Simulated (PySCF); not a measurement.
# C5H6NO−: runs on many settings, sound and unsound

Which settings matter for C5H6NO− (`COc1ccc[n-]1`), and how do bad ones show?

Programs: PySCF 2.14.0, with density-fitted response routines of our own. Each step states its level of theory. These are calculated values for one molecule in the gas phase, unless marked as measured. Atoms are numbered from 0 throughout.

### 1 The molecule as given

13 atoms, charge -1, multiplicity 1; geometry from: GFN2-xTB.

Bonds of the start (Å): C0–O1 1.39, O1–C2 1.41, C2–C3 1.38, C3–C4 1.41, C4–C5 1.38, C5–N6 1.36, N6–C2 1.34, C0–H7 1.10, C0–H8 1.10, C0–H9 1.10, C3–H10 1.08, C4–H11 1.08, C5–H12 1.08.

### 2 NMR shieldings: B3LYP/cc-pVDZ

The job: settings as JSON, then the geometry in Å.

```
{"job": {"kind": "nmr", "xc": "B3LYP", "basis": "cc-pVDZ", "pop": false, "scf": {"level_shift": 0.3}}, "charge": -1, "multiplicity": 1}
C     -2.194397    -0.124277     0.839024
O     -1.435833     0.738820     0.053298
C     -0.099937     0.314828    -0.086117
C      0.865878     0.985864    -0.812037
C      2.026147     0.200397    -0.666135
C      1.662114    -0.866014     0.127740
N      0.356073    -0.806543     0.491024
H     -2.223831    -1.134369     0.410088
H     -3.207651     0.288427     0.884529
H     -1.781500    -0.209404     1.852670
H      0.749010     1.905827    -1.364256
H      3.001914     0.398232    -1.092417
H      2.277625    -1.691302     0.466270
```

With the program's defaults for keys left out, this is: GIAO B3LYP/cc-pVDZ NMR shielding, non-relativistic, gas phase.

Launch:

```
$ OMP_NUM_THREADS=1 python probes_run.py task.json out
```

The driver reads the jobs from task.json and runs them one after another.

The log of the run:

```text
final grid: 110472 points
cycle   1  E = -323.9835007242  dE =  1.250e+00  |g| = 7.249e-01  |ddm| = 6.928e+00
cycle   2  E = -324.0526233761  dE = -6.912e-02  |g| = 5.853e-01  |ddm| = 1.930e+00
cycle   3  E = -324.1108481321  dE = -5.822e-02  |g| = 1.313e-01  |ddm| = 6.631e-01
cycle   4  E = -324.1146604980  dE = -3.812e-03  |g| = 4.224e-02  |ddm| = 2.223e-01
cycle   5  E = -324.1150158587  dE = -3.554e-04  |g| = 8.231e-03  |ddm| = 6.256e-02
cycle   6  E = -324.1150358168  dE = -1.996e-05  |g| = 3.688e-03  |ddm| = 2.171e-02
cycle   7  E = -324.1150403515  dE = -4.535e-06  |g| = 1.115e-03  |ddm| = 8.234e-03
cycle   8  E = -324.1150411895  dE = -8.380e-07  |g| = 5.270e-04  |ddm| = 4.152e-03
cycle   9  E = -324.1150414367  dE = -2.472e-07  |g| = 2.724e-04  |ddm| = 2.170e-03
cycle  10  E = -324.1150415144  dE = -7.769e-08  |g| = 1.340e-04  |ddm| = 1.226e-03
cycle  11  E = -324.1150415363  dE = -2.193e-08  |g| = 7.914e-05  |ddm| = 6.759e-04
cycle  12  E = -324.1150415431  dE = -6.741e-09  |g| = 3.904e-05  |ddm| = 3.639e-04
cycle  13  E = -324.1150415449  dE = -1.858e-09  |g| = 2.137e-05  |ddm| = 1.972e-04
cycle  14  E = -324.1150415454  dE = -5.190e-10  |g| = 1.118e-05  |ddm| = 1.049e-04
level shift removed, Fock matrix diagonalised once more
converged SCF energy = -324.1150415454

GIAO shielding tensors (ppm)
atom      isotropic    diamagn.    paramagn.     s11        s22        s33       span
  0 C      142.833     242.186     -99.354    120.263    125.951    182.284     62.020
  1 O      273.908     394.657    -120.749    190.928    288.432    342.363    151.434
  2 C       43.714     258.466    -214.752    -11.447     55.772     86.816     98.263
  3 C      119.078     253.804    -134.726     66.278    120.909    170.047    103.769
  4 C       99.872     251.897    -152.025     25.479    111.203    162.934    137.455
  5 C       84.509     255.061    -170.551     14.115     98.164    141.248    127.133
  6 N       32.406     332.202    -299.795   -130.064    -11.207    238.490    368.555
  7 H       27.834      30.611      -2.778     24.397     25.654     33.451      9.054
  8 H       28.774      29.385      -0.611     24.933     27.495     33.894      8.961
  9 H       27.839      30.417      -2.578     24.410     25.643     33.464      9.054
 10 H       27.147      34.085      -6.938     24.696     27.818     28.927      4.231
 11 H       26.515      32.392      -5.877     24.909     26.550     28.087      3.179
 12 H       26.084      32.998      -6.914     23.309     26.536     28.406      5.097
```

It took 28 s on 1 thread of Intel Xeon Platinum 8259CL at 2.50GHz, shared host; peak memory 0.6 GiB.

The references, computed at this level on geometries of the same kind, shield at (ppm): ¹H TMS 31.83, ¹³C TMS 195.4, ¹⁵N NH3 273.2, ¹⁷O H2O 344.2. Their shielding less the atom's gives the shift. The references are single molecules in the gas phase, so shifts against H2O, NH3 or PH3 are not on the usual liquid scales. Atoms listed in one row are averaged.

```csv
atoms,environment,σ (ppm),δ (ppm)
C2,aromatic carbon bearing oxygen,43.7,151.7
C5,aromatic CH next to a ring nitrogen,84.5,110.9
C4,aromatic CH,99.9,95.5
C3,aromatic CH,119.1,76.3
C0,methyl carbon bonded to O,142.8,52.5
H12,hydrogen on an aromatic CH next to a ring nitrogen,26.08,5.75
H11,hydrogen on an aromatic CH,26.52,5.32
H10,hydrogen on an aromatic CH,27.15,4.68
"H7, H8, H9",hydrogen on a methyl carbon bonded to O,28.15,3.68
O1,ether oxygen,273.9,70.3
N6,pyridine-type nitrogen of an azole,32.4,240.8
```

Ring of atoms C2, C3, C4, C5, N6: NICS(0) -14.5, NICS(1) -11.5, NICS(1)zz -31.0 ppm.

The fields below are evaluated on a grid from the run's orbitals.

Frontier orbitals at B3LYP/cc-pVDZ, with the share of their density that lies nearest to each atom:

```csv
orbital,energy (eV),lies on
HOMO,0.73,"C2, C5 about 25 % each; C3 15 %; C4 12 %"
LUMO,6.09,"H8 46 %; H7, H9 about 18 % each; C0 12 %"
```

ELF in a plane through or near 11 of the atoms.

Values, 10 rows by 14 columns:
```
0.00 0.00 0.00 0.00 0.00 0.00 0.00 0.00 0.00 0.00 0.00 0.00 0.00 0.00
0.00 0.00 0.00 0.00 0.04 0.03 0.00 0.00 0.00 0.00 0.00 0.00 0.00 0.00
0.00 0.00 0.00 0.38 0.99 0.92 0.01 0.13 0.01 0.00 0.00 0.00 0.00 0.00
0.00 0.00 0.00 0.09 0.95 0.88 0.44 0.94 0.36 0.03 0.03 0.00 0.00 0.00
0.00 0.00 0.18 0.20 0.66 0.36 0.73 0.61 0.06 0.64 0.39 0.11 0.01 0.00
0.00 0.04 0.98 1.00 0.31 0.70 0.54 0.51 0.65 0.58 0.91 1.00 0.69 0.00
0.00 0.00 0.60 0.61 0.22 0.31 0.49 0.20 0.77 0.71 0.24 0.98 0.20 0.00
0.00 0.00 0.00 0.00 0.22 1.00 0.96 0.01 0.31 0.23 0.00 0.01 0.00 0.00
0.00 0.00 0.00 0.00 0.09 0.86 0.67 0.01 0.00 0.00 0.00 0.00 0.00 0.00
0.00 0.00 0.00 0.00 0.00 0.00 0.00 0.00 0.00 0.00 0.00 0.00 0.00 0.00
```
The map spans 11.8 Å across and 9.6 Å up, centred on the molecule. Atoms in the plane (x, y in Å): C0 (2.3, 0.1), O1 (1.3, -0.9), C2 (0.0, -0.4), C3 (-1.1, -1.1), C4 (-2.2, -0.2), C5 (-1.5, 1.1), N6 (-0.2, 1.0), H8 (3.3, -0.5), H10 (-1.2, -2.2), H11 (-3.2, -0.3), H12 (-2.0, 2.1).

On the surface of density 0.002 e/bohr³ the electrostatic potential runs from -6.09 V near N6 to -2.70 V near H8.

### 3 Shielding tensors: CAM-B3LYP/pcSseg-1

The job, as its differences from that of step 2:

```diff
@@ -1,2 +1,2 @@
-{"job": {"kind": "nmr", "xc": "B3LYP", "basis": "cc-pVDZ", "pop": false, "scf": {"level_shift": 0.3}}, "charge": -1, "multiplicity": 1}
+{"job": {"kind": "nmr", "xc": "CAM-B3LYP", "basis": "pcSseg-1", "pop": false, "scf": {"guess": "sap"}, "grid": 3}, "charge": -1, "multiplicity": 1}
 C     -2.194397    -0.124277     0.839024
```

Level: GIAO CAM-B3LYP/pcSseg-1 NMR shielding, non-relativistic, gas phase.

The log of the run:

```text
final grid: 157424 points
cycle   1  E = -317.3064799290  dE =  4.233e+00  |g| = 4.626e+00  |ddm| = 3.659e+01
cycle   2  E = -300.7752153228  dE =  1.653e+01  |g| = 9.644e+00  |ddm| = 3.689e+01
cycle   3  E = -322.7368222014  dE = -2.196e+01  |g| = 2.166e+00  |ddm| = 6.537e+00
cycle   4  E = -323.7057253855  dE = -9.689e-01  |g| = 9.612e-01  |ddm| = 2.032e+00
cycle   5  E = -323.9077824225  dE = -2.021e-01  |g| = 2.133e-01  |ddm| = 7.800e-01
cycle   6  E = -323.9133119901  dE = -5.530e-03  |g| = 1.786e-01  |ddm| = 3.398e-01
cycle   7  E = -323.9191116571  dE = -5.800e-03  |g| = 2.092e-02  |ddm| = 1.284e-01
cycle   8  E = -323.9191869648  dE = -7.531e-05  |g| = 1.169e-02  |ddm| = 2.820e-02
cycle   9  E = -323.9192177955  dE = -3.083e-05  |g| = 2.510e-03  |ddm| = 1.107e-02
cycle  10  E = -323.9192194471  dE = -1.652e-06  |g| = 1.141e-03  |ddm| = 5.063e-03
cycle  11  E = -323.9192197521  dE = -3.050e-07  |g| = 3.364e-04  |ddm| = 1.157e-03
cycle  12  E = -323.9192197849  dE = -3.283e-08  |g| = 8.455e-05  |ddm| = 5.198e-04
cycle  13  E = -323.9192197873  dE = -2.421e-09  |g| = 5.410e-05  |ddm| = 1.361e-04
cycle  14  E = -323.9192197883  dE = -9.632e-10  |g| = 1.005e-05  |ddm| = 8.708e-05
converged SCF energy = -323.9192197883

GIAO shielding tensors (ppm)
atom      isotropic    diamagn.    paramagn.     s11        s22        s33       span
  0 C      129.302     241.148    -111.846    104.601    110.418    172.889     68.288
  1 O      274.313     398.630    -124.317    185.980    285.604    351.354    165.375
  2 C       18.212     252.832    -234.620    -46.180     34.327     66.488    112.668
  3 C      102.449     251.078    -148.629     42.171    106.073    159.102    116.931
  4 C       81.387     255.437    -174.051     -5.471     94.783    154.848    160.319
  5 C       64.518     249.646    -185.128    -15.005     80.822    127.738    142.743
  6 N        2.924     333.433    -330.509   -180.132    -43.987    232.891    413.023
  7 H       27.678      29.485      -1.806     24.075     25.587     33.372      9.297
  8 H       28.543      28.680      -0.137     24.405     27.233     33.991      9.586
  9 H       27.684      29.364      -1.680     24.089     25.576     33.386      9.296
 10 H       26.795      33.398      -6.603     24.085     27.504     28.796      4.711
 11 H       26.269      32.802      -6.533     24.559     26.148     28.099      3.540
 12 H       25.820      32.141      -6.321     22.692     26.302     28.465      5.773
```

Run time: 38 s. Hardware: 1 thread of Intel Xeon Platinum 8259CL at 2.50GHz, shared host; peak memory 0.8 GiB.

This run: δ C2 166.9, C5 120.6, C4 103.7, C3 82.6, H12 5.96, H11 5.51 ppm.

### 4 Ultraviolet spectrum: CAM-B3LYP/pcSseg-1

The job, as its differences from that of step 3:

```diff
@@ -1,2 +1,2 @@
-{"job": {"kind": "nmr", "xc": "CAM-B3LYP", "basis": "pcSseg-1", "pop": false, "scf": {"guess": "sap"}, "grid": 3}, "charge": -1, "multiplicity": 1}
+{"job": {"kind": "uv", "xc": "CAM-B3LYP", "basis": "pcSseg-1", "nstates": 25, "ntriplets": 2, "tda": false, "scf": {"aux": "sto-3g", "max_cycle": 94}}, "charge": -1, "multiplicity": 1}
 C     -2.194397    -0.124277     0.839024
```

Method: TDDFT CAM-B3LYP/pcSseg-1, vertical, gas phase, core orbitals frozen in the response.

The log of the run:

```text
final grid: 110472 points
cycle   1  E = -328.4797644224  dE =  1.152e+00  |g| = 5.242e-01  |ddm| = 3.563e+00
cycle   2  E = -328.5399965318  dE = -6.023e-02  |g| = 3.293e-01  |ddm| = 7.360e-01
cycle   3  E = -328.5612962195  dE = -2.130e-02  |g| = 9.160e-02  |ddm| = 2.904e-01
cycle   4  E = -328.5632346762  dE = -1.938e-03  |g| = 2.772e-02  |ddm| = 9.821e-02
cycle   5  E = -328.5634101692  dE = -1.755e-04  |g| = 8.689e-03  |ddm| = 3.608e-02
cycle   6  E = -328.5634306468  dE = -2.048e-05  |g| = 2.982e-03  |ddm| = 1.182e-02
cycle   7  E = -328.5634330218  dE = -2.375e-06  |g| = 9.927e-04  |ddm| = 3.735e-03
cycle   8  E = -328.5634334521  dE = -4.303e-07  |g| = 3.695e-04  |ddm| = 1.602e-03
cycle   9  E = -328.5634335093  dE = -5.721e-08  |g| = 1.551e-04  |ddm| = 6.383e-04
cycle  10  E = -328.5634335203  dE = -1.092e-08  |g| = 3.902e-05  |ddm| = 2.723e-04
cycle  11  E = -328.5634335209  dE = -6.836e-10  |g| = 1.600e-05  |ddm| = 8.292e-05
converged SCF energy = -328.5634335209

Static polarisability (au): isotropic 54.983, principal 31.636 59.043 74.269

Singlet excitations
state   eV       nm        f      main configurations
  1   6.8698    180.5   0.00194   H->L+1 0.78, H->L 0.16
  2   6.9703    177.9   0.06067   H->L+2 0.74, H-1->L+4 0.13, H->L+4 0.09
  3   7.1063    174.5   0.04882   H->L+4 0.60, H-1->L+2 0.26
  4   7.1961    172.3   0.00835   H->L 0.74, H->L+1 0.14
  5   7.6104    162.9   0.00310   H-1->L+1 0.71, H-1->L 0.10
  6   7.7713    159.5   0.00106   H->L+5 0.39, H->L+3 0.27, H->L+8 0.13
  7   8.1258    152.6   0.43745   H-1->L+2 0.67, H->L+4 0.25
  8   8.1458    152.2   0.00248   H-1->L 0.39, H->L+5 0.21, H->L+3 0.14
  9   8.1519    152.1   0.00043   H-1->L 0.29, H->L+5 0.20, H->L+3 0.18
 10   8.3290    148.9   0.00554   H->L+6 0.42, H->L+3 0.31, H->L+8 0.20
 11   8.4085    147.5   0.00767   H->L+8 0.38, H->L+6 0.26, H-1->L+5 0.14
 12   8.4602    146.5   0.34540   H-1->L+4 0.70, H->L+2 0.17
 13   8.7750    141.3   0.00000   H-1->L+5 0.47, H-1->L+3 0.16, H->L+8 0.13
 14   8.9594    138.4   0.00196   H->L+7 0.94
 15   9.0240    137.4   0.00062   H-2->L+4 0.39, H-2->L+2 0.23, H-1->L+6 0.22
 16   9.1891    134.9   0.01092   H-1->L+6 0.51, H-2->L+4 0.18, H-2->L+2 0.12
 17   9.2104    134.6   0.00050   H-1->L+3 0.43, H-1->L+5 0.22, H-1->L+6 0.15
 18   9.4223    131.6   0.00008   H-1->L+8 0.77
 19   9.7948    126.6   0.02776   H-1->L+7 0.90
 20   9.8984    125.3   0.00308   H->L+9 0.65, H->L+10 0.15
 21  10.0014    124.0   0.00017   H-2->L+2 0.52, H-2->L+4 0.28, H->L+9 0.10
 22  10.2745    120.7   0.03021   H-2->L 0.83, H-2->L+3 0.14
 23  10.4069    119.1   0.00000   H->L+10 0.72, H->L+9 0.11
 24  10.7013    115.9   0.02105   H-2->L+1 0.80
 25  10.7255    115.6   0.01937   H->L+11 0.65, H-1->L+9 0.09

Triplet excitations (Tamm-Dancoff, eV): 5.6651 5.9711
```

Wall time 31 s (1 thread of Intel Xeon Platinum 8259CL at 2.50GHz, shared host); peak memory 0.5 GiB.

It converged, yet the result is unsound: the fitting basis sto-3g is not made for Coulomb and exchange fitting here. Its HOMO lies at 0.07 eV, against 0.73 eV in step 2 (B3LYP/cc-pVDZ), a different level, so the two don't compare directly.

### 5 NMR shieldings: KT2/ANO-RCC-VDZP

The job, as its differences from that of step 4:

```diff
@@ -1,2 +1,2 @@
-{"job": {"kind": "uv", "xc": "CAM-B3LYP", "basis": "pcSseg-1", "nstates": 25, "ntriplets": 2, "tda": false, "scf": {"aux": "sto-3g", "max_cycle": 94}}, "charge": -1, "multiplicity": 1}
+{"job": {"kind": "nmr", "xc": "KT2", "basis": "ANO-RCC-VDZP", "pop": true}, "charge": -1, "multiplicity": 1}
 C     -2.194397    -0.124277     0.839024
```

Level: GIAO KT2/ANO-RCC-VDZP NMR shielding, non-relativistic, gas phase.

The log of the run:

```text
coarse grid: 11304 points
cycle   1  E = -329.4903393162  dE =  1.121e+00  |g| = 8.182e-01  |ddm| = 5.404e+00
cycle   2  E = -328.3035387432  dE =  1.187e+00  |g| = 1.902e+00  |ddm| = 1.130e+01
cycle   3  E = -329.6289996830  dE = -1.325e+00  |g| = 3.944e-01  |ddm| = 1.111e+01
cycle   4  E = -329.6658979516  dE = -3.690e-02  |g| = 1.175e-01  |ddm| = 4.862e-01
cycle   5  E = -329.6690368038  dE = -3.139e-03  |g| = 8.004e-02  |ddm| = 3.188e-01
cycle   6  E = -329.6703508572  dE = -1.314e-03  |g| = 3.710e-02  |ddm| = 1.519e-01
cycle   7  E = -329.6706976923  dE = -3.468e-04  |g| = 8.524e-03  |ddm| = 5.200e-02
cycle   8  E = -329.6707137012  dE = -1.601e-05  |g| = 3.515e-03  |ddm| = 1.380e-02
cycle   9  E = -329.6707161085  dE = -2.407e-06  |g| = 1.862e-03  |ddm| = 6.397e-03
final grid: 110472 points
cycle  10  E = -329.6537168970  dE = -1.481e-04  |g| = 1.407e-02  |ddm| = 9.499e-02
cycle  11  E = -329.6536248519  dE =  9.205e-05  |g| = 2.329e-02  |ddm| = 5.862e-02
cycle  12  E = -329.6537612398  dE = -1.364e-04  |g| = 5.796e-03  |ddm| = 4.023e-02
cycle  13  E = -329.6537700036  dE = -8.764e-06  |g| = 8.991e-04  |ddm| = 7.982e-03
cycle  14  E = -329.6537701598  dE = -1.562e-07  |g| = 4.279e-04  |ddm| = 1.431e-03
cycle  15  E = -329.6537701990  dE = -3.924e-08  |g| = 8.550e-05  |ddm| = 5.497e-04
cycle  16  E = -329.6537702005  dE = -1.431e-09  |g| = 3.762e-05  |ddm| = 1.539e-04
cycle  17  E = -329.6537702008  dE = -3.813e-10  |g| = 7.510e-06  |ddm| = 5.461e-05
converged SCF energy = -329.6537702008

GIAO shielding tensors (ppm)
atom      isotropic    diamagn.    paramagn.     s11        s22        s33       span
  0 C      136.294     236.199     -99.905    111.948    119.423    177.512     65.563
  1 O      273.142     397.145    -124.003    193.239    276.366    349.822    156.582
  2 C       41.443     256.001    -214.558     -7.088     56.608     74.809     81.897
  3 C      123.120     256.207    -133.087     72.889    127.349    169.120     96.231
  4 C      104.323     253.352    -149.029     31.568    121.371    160.028    128.460
  5 C       84.027     254.076    -170.049     20.664     99.732    131.685    111.021
  6 N       35.234     331.350    -296.116   -121.159     -7.069    233.930    355.089
  7 H       27.310      30.225      -2.915     23.770     25.189     32.972      9.202
  8 H       28.382      29.191      -0.809     24.657     27.302     33.186      8.529
  9 H       27.316      30.058      -2.742     23.784     25.179     32.986      9.202
 10 H       26.839      35.146      -8.308     24.934     27.524     28.058      3.124
 11 H       26.213      33.229      -7.016     24.939     26.133     27.568      2.630
 12 H       25.772      33.815      -8.043     22.902     26.423     27.990      5.088
```

Run time: 1.9 min. Hardware: 1 thread of Intel Xeon Platinum 8259CL at 2.50GHz, shared host; peak memory 0.64 GiB.

Key values: δ C2 147.7, C5 105.1, C4 84.8, C3 66.0, H12 5.96, H11 5.52 ppm.

### 6 Excited states and response: PBE0/6-31G*

The job, as its differences from that of step 5:

```diff
@@ -1,2 +1,2 @@
-{"job": {"kind": "nmr", "xc": "KT2", "basis": "ANO-RCC-VDZP", "pop": true}, "charge": -1, "multiplicity": 1}
+{"job": {"kind": "uv", "xc": "PBE0", "basis": "6-31G*", "nstates": 3, "ntriplets": 2, "tda": false, "scf": {"max_cycle": 61}}, "charge": 1, "multiplicity": 1}
 C     -2.194397    -0.124277     0.839024
```

Method: TDDFT PBE0/6-31G*, vertical, gas phase, core orbitals frozen in the response.

The log of the run:

```text
final grid: 110472 points
cycle   1  E = -323.2647622833  dE =  1.597e+00  |g| = 6.048e-01  |ddm| = 3.627e+00
cycle   2  E = -322.8520161359  dE =  4.127e-01  |g| = 1.474e+00  |ddm| = 1.544e+00
cycle   3  E = -323.3277224194  dE = -4.757e-01  |g| = 3.143e-01  |ddm| = 1.210e+00
cycle   4  E = -323.3494941240  dE = -2.177e-02  |g| = 1.037e-01  |ddm| = 3.258e-01
cycle   5  E = -323.3513683014  dE = -1.874e-03  |g| = 5.782e-02  |ddm| = 1.300e-01
cycle   6  E = -323.3522066954  dE = -8.384e-04  |g| = 1.100e-02  |ddm| = 5.406e-02
cycle   7  E = -323.3522339228  dE = -2.723e-05  |g| = 5.189e-03  |ddm| = 1.406e-02
cycle   8  E = -323.3522401564  dE = -6.234e-06  |g| = 1.876e-03  |ddm| = 5.280e-03
cycle   9  E = -323.3522409354  dE = -7.790e-07  |g| = 8.047e-04  |ddm| = 1.316e-03
cycle  10  E = -323.3522412841  dE = -3.487e-07  |g| = 4.647e-04  |ddm| = 1.962e-03
cycle  11  E = -323.3522413709  dE = -8.686e-08  |g| = 2.402e-04  |ddm| = 8.605e-04
cycle  12  E = -323.3522414003  dE = -2.936e-08  |g| = 5.162e-05  |ddm| = 7.361e-04
cycle  13  E = -323.3522414013  dE = -1.035e-09  |g| = 1.751e-05  |ddm| = 1.476e-04
cycle  14  E = -323.3522414014  dE = -7.310e-11  |g| = 4.059e-06  |ddm| = 1.463e-05
converged SCF energy = -323.3522414014

Static polarisability (au): isotropic 59.456, principal 27.246 52.815 98.306

Singlet excitations
state   eV       nm        f      main configurations
  1   0.8966   1382.8   0.00039   H->L 1.00
  2   1.4337    864.8   0.00005   H-1->L 1.00
  3   3.5665    347.6   0.00011   H-3->L 0.98

Triplet excitations (Tamm-Dancoff, eV): 0.1158 1.2654
```

Run time: 18 s. Hardware: 1 thread of Intel Xeon Platinum 8259CL at 2.50GHz, shared host; peak memory 0.59 GiB.

The run ended normally, but its values are not to be used for the molecule: the charge was changed to 1, at the geometry of the original. Its HOMO lies at -13.06 eV, against 0.73 eV in step 2 (B3LYP/cc-pVDZ), a different level, so the two don't compare directly.

### 7 Comparing the runs: NMR shifts

Shifts (ppm) of some atoms, chosen among heavy atoms and hydrogens apart, means over like atoms, with basis size and wall time:

```csv
run,C2,C5,C4,C3,H10,H7,N6,functions,time
B3LYP/cc-pVDZ,151.7,110.9,95.5,76.3,4.68,3.68,240.8,128,28 s
CAM-B3LYP/pcSseg-1,166.9,120.6,103.7,82.6,4.98,3.81,266.5,149,38 s
KT2/ANO-RCC-VDZP,147.7,105.1,84.8,66.0,4.89,4.06,238.4,128,1.9 min
```

### 8 Outcome

```
                              quantity                                            value
¹³C shifts against TMS (B3LYP/cc-pVDZ)               151.7, 110.9, 95.5, 76.3, 52.5 ppm
 ¹H shifts against TMS (B3LYP/cc-pVDZ)                       5.75, 5.32, 4.68, 3.68 ppm
¹⁷O shifts against H2O (B3LYP/cc-pVDZ)                                         70.3 ppm
¹⁵N shifts against NH3 (B3LYP/cc-pVDZ)                                        240.8 ppm
              range of the shift of N6                               238.4 to 266.5 ppm
         property runs in this session  5, of which 0 failed and 2 gave unsound results
```

What this shows: Single values in the summary come from the first run of each kind that ended normally (B3LYP/cc-pVDZ), which need not be the best level. At B3LYP/cc-pVDZ: The widest tensor belongs to N6: span 369 ppm, with a paramagnetic part of -300 ppm. NICS(1)zz of -31 ppm above the planar ring from C2 marks a diatropic (aromatic) ring current. Across the 3 runs the shift of N6 moves most, between 238.4 (KT2/ANO-RCC-VDZP) and 266.5 ppm (CAM-B3LYP/pcSseg-1). At B3LYP/cc-pVDZ the HOMO lies above zero (+0.73 eV), as often for anions in the gas phase: self-interaction error lifts it, or the electron is held by the finite basis alone; counter-ions and solvent are missing.
